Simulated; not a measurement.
# LiTaO2: what a guessed cell relaxes into, part 3 of 3

Where does this trial cell of LiTaO2 go when cell and atoms are let free?

DFT PBE, scalar-relativistic, plane waves, PAW.

### Step 8. Outcome

What follows sums up all 3 parts. Changes of volume or cell count from the first structure of part 1.

```
                                                              quantity                                                                       value
                                symmetry at the end (tolerance 0.05 Å)                                                space group P6/mmm (No. 191)
                                                     conventional cell  a = 3.385 Å, b = 3.385 Å, c = 5.162 Å, α = 90.00°, β = 90.00°, γ = 120.00°
                                                                volume                                                               12.81 Å³/atom
energy over the elements (uncorrected; H, N, O, F and Cl as molecules)                                                               +1.09 eV/atom
                                                       gap on the mesh                                                                none (metal)
                                                          total moment                                                                1.34 μB/cell
```

The space group P6/mmm (No. 191) is kept, and the volume per atom grows by 0.9 % from the first guess. The formation energy is positive, so the separate elements lie lower. No finished test with a distortion of lower symmetry is shown, so the end may be a saddle point. Spin-orbit coupling is left out for Ta. Other magnetic orders were not searched.

Cost: 5 of the runs behind this (inputs of 4 atoms; 1 unconverged or failed) lasted 1.3 s to 2.8 min of wall time each (median 8.8 s), on one thread of Arm Neoverse V1. Of these: PBE single point (2 runs), 1.3 to 4.8 s each; PBE cell relaxation (2 runs), 39 s to 2.8 min each. Launch command: `dft run input.yaml --threads 1 --pin off --max-ram 2048MiB --backend cpu --events-out ev --progress --plain --runs-dir out`. Each time covers all that its run computed. The hosts were shared, so the times are rough. The program was a development build.
